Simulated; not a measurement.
# Al2CoO4: the cost of one run

Program: an electronic-structure code. Level of theory: DFT PBE+U (U_eff = 3.3 eV on Co 3d), scalar-relativistic, plane waves, PAW. These are calculated values, not measurements.

### Step 1. The structure to begin with

Symmetry: Fd-3m, No. 227, cubic system. Conventional cell: a = 8.191 Å, b = 8.191 Å, c = 8.191 Å, α = 90.00°, β = 90.00°, γ = 90.00°. Al (site symmetry -3m) is surrounded by 6 O at 1.94 Å. Co (site symmetry -43m) is surrounded by 4 O at 1.98 Å. O (site symmetry 3m) has 3 Al at 1.94 Å and 1 Co at 1.98 Å as nearest neighbours.

As a file:

```cif
data_structure
_symmetry_space_group_name_H-M 'Fd-3m:1'
_symmetry_Int_Tables_number 227
_cell_length_a 8.1909
_cell_length_b 8.1909
_cell_length_c 8.1909
_cell_angle_alpha 90.000
_cell_angle_beta 90.000
_cell_angle_gamma 90.000
_cell_volume 549.54
loop_
_atom_site_label
_atom_site_type_symbol
_atom_site_symmetry_multiplicity
_atom_site_Wyckoff_symbol
_atom_site_fract_x
_atom_site_fract_y
_atom_site_fract_z
_atom_site_occupancy
Al1 Al 16 c 0.37500 0.12500 0.37500 1
Co1 Co 8 b 0.00000 0.00000 0.50000 1
O1 O 32 e 0.11037 0.88963 0.11037 1
```

An earlier run at PBE+U (U_eff = 3.3 eV on Co 3d) left this cell at 9.813 Å³/atom and 0.02 GPa (4×4×4 mesh).

### Step 2. Coarse mesh, to find the state of the open shells

File input.yaml:

```yaml
crystal:
  lattice:
    - [0.0, 4.0954707831, 4.0954707831]
    - [4.0954707831, 0.0, 4.0954707831]
    - [4.0954707831, 4.0954707831, 0.0]
  atoms:
    - { symbol: Al, position: [0.625, 0.125, 0.625] }
    - { symbol: Al, position: [0.125, 0.625, 0.625] }
    - { symbol: Al, position: [0.625, 0.625, 0.125] }
    - { symbol: Al, position: [0.625, 0.625, 0.625] }
    - { symbol: Co, position: [0.0, 0.0, 0.0], spin: 3.0 }
    - { symbol: Co, position: [0.25, 0.25, 0.25], spin: -3.0 }
    - { symbol: O, position: [0.3896337905, 0.8310986284, 0.3896337905] }
    - { symbol: O, position: [0.8603662095, 0.8603662095, 0.8603662095] }
    - { symbol: O, position: [0.3896337905, 0.3896337905, 0.8310986284] }
    - { symbol: O, position: [0.8310986284, 0.3896337905, 0.3896337905] }
    - { symbol: O, position: [0.4189013716, 0.8603662095, 0.8603662095] }
    - { symbol: O, position: [0.8603662095, 0.8603662095, 0.4189013716] }
    - { symbol: O, position: [0.3896337905, 0.3896337905, 0.3896337905] }
    - { symbol: O, position: [0.8603662095, 0.4189013716, 0.8603662095] }
basis:
  ecutwfc: 420
  ecutrho_ratio: 4
kpoints:
  mp_grid: { grid: [3, 3, 3] }
hamiltonian:
  xc: pbe
  hubbard: { sites: [{ species: Co, l: d, u_eff: 3.3 }] }
scf:
  occupations: { method: gaussian, width: 0.05 }
output:
  forces: true
  stress: true
  eigenvalues: true
  populations: true
  hubbard: { sites: [{ species: Co, l: d }] }
magnetization:
  spin_polarized: true
```

On the command line:

```console
dft run input.yaml --threads 4 --pin off --max-ram 10240MiB --backend cpu --events-out ev --progress --plain --runs-dir out
```

**Question.** How long does this run take on 4 threads of Arm Neoverse V1, shared host, and how much memory does it need?

About 6 s, with a peak of 0.56 GiB.
